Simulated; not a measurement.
# VPtSe2: one candidate of a structure search, part 2 of 2

The task: take a trial cell of VPtSe2 to zero force and stress.

DFT PBE, scalar-relativistic, plane waves, PAW.

### 4 Relaxation on the finer mesh

The end of the coarse run is made exact in the group found at a tolerance of 0.06 Å and reduced to its primitive cell.

File input.yaml:

```yaml
crystal:
  lattice:
    - [3.8254826866, 0.0, 0.0]
    - [-1.9127413433, 3.3129651883, 0.0]
    - [0.0, 0.0, 5.7679687621]
  atoms:
    - { symbol: V, position: [0.0, 0.0, 0.5], spin: 1.91 }
    - { symbol: Pt, position: [0.0, 0.0, 0.0], spin: -0.19 }
    - { symbol: Se, position: [0.3333333333, 0.6666666667, 0.7360252605] }
    - { symbol: Se, position: [0.6666666667, 0.3333333333, 0.2639747395] }
basis:
  ecutwfc: 420
kpoints:
  mp_grid: { grid: [12, 12, 8] }
hamiltonian:
  xc: pbe
scf:
  occupations: { method: gaussian, width: 0.1 }
output:
  forces: true
  stress: true
  eigenvalues: true
  populations: true
magnetization:
  spin_polarized: true
relax:
  adjacent_minimum: "off"
  f_tol: 0.01
  max_steps: 80
  cell: { stress_tol: 0.05 }
```

Run with:

```
$ dft run input.yaml --threads 1 --pin off --max-ram 2560MiB --backend cpu --events-out ev --progress --plain --runs-dir out
```

What it wrote (excerpt; [...] marks lines left out):

```text
Warning: RAYON_NUM_THREADS=1 ignored (pool sized by the plan → 1); use --threads N
[...]
Pseudopotentials: kind: paw
Pseudopotential: V, paw, valence charge 13, recommended cutoff 420 eV (normal), V.paw
Pseudopotential: Pt, paw, valence charge 18, recommended cutoff 420 eV (normal), Pt.paw
Pseudopotential: Se, paw, valence charge 16, recommended cutoff 420 eV (normal), Se.paw
Functional definition: PBE
[...]
Crystal: 4 atoms, lattice volume = 73.101 Å³
Basis set: ecut = 420 eV, 1423 PW (Γ), exchange–correlation on 54×54×80 points (8 copies of the dense FFT grid, shifted against one another)
Bands: 40, of which v1, the nominal top of the filled ones, is band 32 counted from 1 (31 counted from 0)
Symmetry: 12 space group operations
Space group: P-3m1 (ITA 164), of the structure as read, at distance tolerance 4.2e-5 Å
[...]
--- Relaxed structure (3 steps of the walk, 3 accepted, 1 SCFs on fresh bases) ---
  F+E_penalty+E_count = -26374.55097090 eV   max|allowed force component| = 3.365e-4 eV/Å   (the final SCF, on the basis selected at the relaxed cell)
  cell:  # Å, volume = 73.1047 Å³
    - [3.8217303270865814, 0.0, 0.0]
    - [-1.9108651635432907, 3.309715549670392, 2.0346392760708464e-34]
    - [0.0, 3.542366164276455e-34, 5.779555711189994]
  atoms:
    - { symbol: V, position: [-1.563569405086643e-35, -1.0294406217164987e-35, 0.5] }
    - { symbol: Pt, position: [-6.009882459023207e-35, -3.209432526527909e-35, -1.879694944968406e-20] }
    - { symbol: Se, position: [0.3333333333333333, 0.6666666666666667, 0.737083907363893] }
    - { symbol: Se, position: [0.6666666666666667, 0.3333333333333333, 0.2629160926361071] }
--- Löwdin populations: 4 sites ---
  site symbol       q [e]    m [muB]
     0      V     12.4105     2.0918
     1     Pt     17.7539    -0.1475
     2     Se     16.2725    -0.1423
     3     Se     16.2725    -0.1423
  spilling = 0.004614 (of n_electrons = 63.000000)
```

Run time: 1.7 min. Hardware: 1 thread of Intel Xeon 6975P-C (Granite Rapids), shared host; peak memory 0.86 GiB.

Step by step:

| step | E - E(step 1) (eV/cell) | largest force component (eV/Å) | pressure (GPa) | volume (Å³) |
| --- | --- | --- | --- | --- |
| 1 | 0.0000 | 0.0497 | 0.02 | 73.10 |
| 2 | -0.0004 | 0.0124 | 0.03 | 73.07 |
| 3 | -0.0004 | 0.0003 | -0.02 | 73.10 |
| 4 | -0.0004 | 0.0003 | -0.02 | 73.10 |

Step 1 is the start. Step 4 repeats the geometry before it on a plane-wave basis chosen anew for that cell, so its energy need not be comparable with the rows above.

|  | before | after | change |
| --- | --- | --- | --- |
| a (Å) | 3.825 | 3.822 | -0.1 % |
| b (Å) | 3.825 | 3.822 | -0.1 % |
| c (Å) | 5.768 | 5.780 | +0.2 % |
| volume (Å³/atom) | 18.28 | 18.28 | 0.0 % |
| shortest distance (Å) | 2.595 | 2.597 | +0.1 % |
| space group (0.01 Å) | P-3m1 | P-3m1 | same |

The run keeps the 12 symmetry operations of the start, so it could not have lowered the symmetry.

Per atom:

| atom | moment in the atom's sphere (μB) | Löwdin electrons |
| --- | --- | --- |
| V1 | 1.74 | 12.41 |
| Pt2 | -0.15 | 17.75 |
| Se3 | -0.08 | 16.27 |
| Se4 | -0.08 | 16.27 |

The Löwdin counts miss 0.29 of the 63 electrons, which the atomic orbitals do not span, so they are no charges.

### 5 Changing settings: ecutwfc 450 eV, eigensolver.kind davidson

File input.yaml:

```yaml
crystal:
  lattice:
    - [3.8217303271, 0.0, 0.0]
    - [-1.9108651635, 3.3097155497, 0.0]
    - [0.0, 0.0, 5.7795557112]
  atoms:
    - { symbol: V, position: [0.0, 0.0, 0.5], spin: 1.91 }
    - { symbol: Pt, position: [0.0, 0.0, 0.0], spin: -0.19 }
    - { symbol: Se, position: [0.3333333333, 0.6666666667, 0.7370839074] }
    - { symbol: Se, position: [0.6666666667, 0.3333333333, 0.2629160926] }
basis:
  ecutwfc: "450 eV"
kpoints:
  mp_grid: { grid: [12, 12, 8] }
hamiltonian:
  xc: pbe
scf:
  occupations: { method: gaussian, width: 0.1 }
  eigensolver: { kind: davidson }
output:
  forces: true
  eigenvalues: true
  stress: true
magnetization:
  spin_polarized: true
```

Run with:

```
$ dft run input.yaml --threads 1 --pin off --max-ram 2560MiB --backend cpu --events-out ev --progress --plain --runs-dir out
```

What it wrote (excerpt; [...] marks lines left out):

```text
Warning: RAYON_NUM_THREADS=1 ignored (pool sized by the plan → 1); use --threads N
[...]
Pseudopotentials: kind: paw
Pseudopotential: V, paw, valence charge 13, recommended cutoff 420 eV (normal), V.paw
Pseudopotential: Pt, paw, valence charge 18, recommended cutoff 420 eV (normal), Pt.paw
Pseudopotential: Se, paw, valence charge 16, recommended cutoff 420 eV (normal), Se.paw
Functional definition: PBE
[...]
Crystal: 4 atoms, lattice volume = 73.105 Å³
Basis set: ecut = 450 eV, 1567 PW (Γ), exchange–correlation on 54×54×80 points (8 copies of the dense FFT grid, shifted against one another)
Bands: 40, of which v1, the nominal top of the filled ones, is band 32 counted from 1 (31 counted from 0)
Symmetry: 12 space group operations
Space group: P-3m1 (ITA 164), of the structure as read, at distance tolerance 4.2e-5 Å
[...]
Absolute magnetization: 2.3831 μB (∫|ρ↑−ρ↓|, with the PAW one-centre terms)
Spin contamination: 0.2169 ħ² per cell (⟨S²⟩ above its minimum at these occupations)
Per-site moments (μB) at R_I (Å): [(1.7424681923708993, 1.0713965977094324), (-0.1534256242202007, 1.1051257046933998), (-0.07928078078541871, 1.0713965977094324), (-0.07928078078541873, 1.0713965977094326)]
Free energy (F): -26374.552839 eV
[...]
E sigma→0 (E₀):  -26374.544100 eV
Entropy (-TS):   -0.017477 eV (-4.369 meV/atom)
Fermi energy:    14.376664 eV
[...]
--- Forces (eV/Å), atoms counted from 1 ---
  atom   1  V      0.00000000     0.00000000     0.00000000
  atom   2  Pt    -0.00000000     0.00000000     0.00000000
  atom   3  Se     0.00000000    -0.00000000     0.00032866
  atom   4  Se    -0.00000000     0.00000000    -0.00032866
[...]
--- Stress (GPa, compression-positive) ---
       -0.023198      -0.000000       0.000000
        0.000000      -0.023198      -0.000000
        0.000000      -0.000000      -0.031105
  P = ⅓ Tr σ = -0.0258 GPa (-0.258 kbar)
--- Band table (eV; the first three rows and the last of 262) ---
[...]
```

Run time: 47 s. Hardware: 1 thread of Intel Xeon 6975P-C (Granite Rapids), shared host; peak memory 0.78 GiB.

| run | ending | energy change | pressure (GPa) | gap (eV) | abs. moment (μB) | force (eV/Å) | cycles | time |
| --- | --- | --- | --- | --- | --- | --- | --- | --- |
| step 4 | converged | 0 | 0.0 | 0.00 | 2.38 | 0.00 | - | 1.7 min |
| variant | converged | -0.5 meV/atom | 0.0 | 0.00 | 2.38 | 0.00 | 15 | 47 s |

Changing the cutoff and solver hardly moves the energy: -0.5 meV/atom.

### 6 Results

What follows sums up all 2 parts. Changes of volume or cell count from the first structure of part 1.

| quantity | value |
| --- | --- |
| symmetry at the end (tolerance 0.05 Å) | space group P-3m1 (No. 164) |
| conventional cell | a = 3.822 Å, b = 3.822 Å, c = 5.780 Å, α = 90.00°, β = 90.00°, γ = 120.00° |
| volume | 18.28 Å³/atom |
| energy over the elements | -0.24 eV/atom |
| gap on the mesh | none (metal) |
| total moment | 1.68 μB/cell |

The space group P-3m1 (No. 164) is kept, and the volume per atom grows by 3.2 % from the first guess. A negative formation energy is needed for stability but isn't enough; other structures and compounds were not set against it here. No finished test with a distortion of lower symmetry is shown, so the end may be a saddle point. Spin-orbit coupling is left out for Pt. Other magnetic orders were not searched.
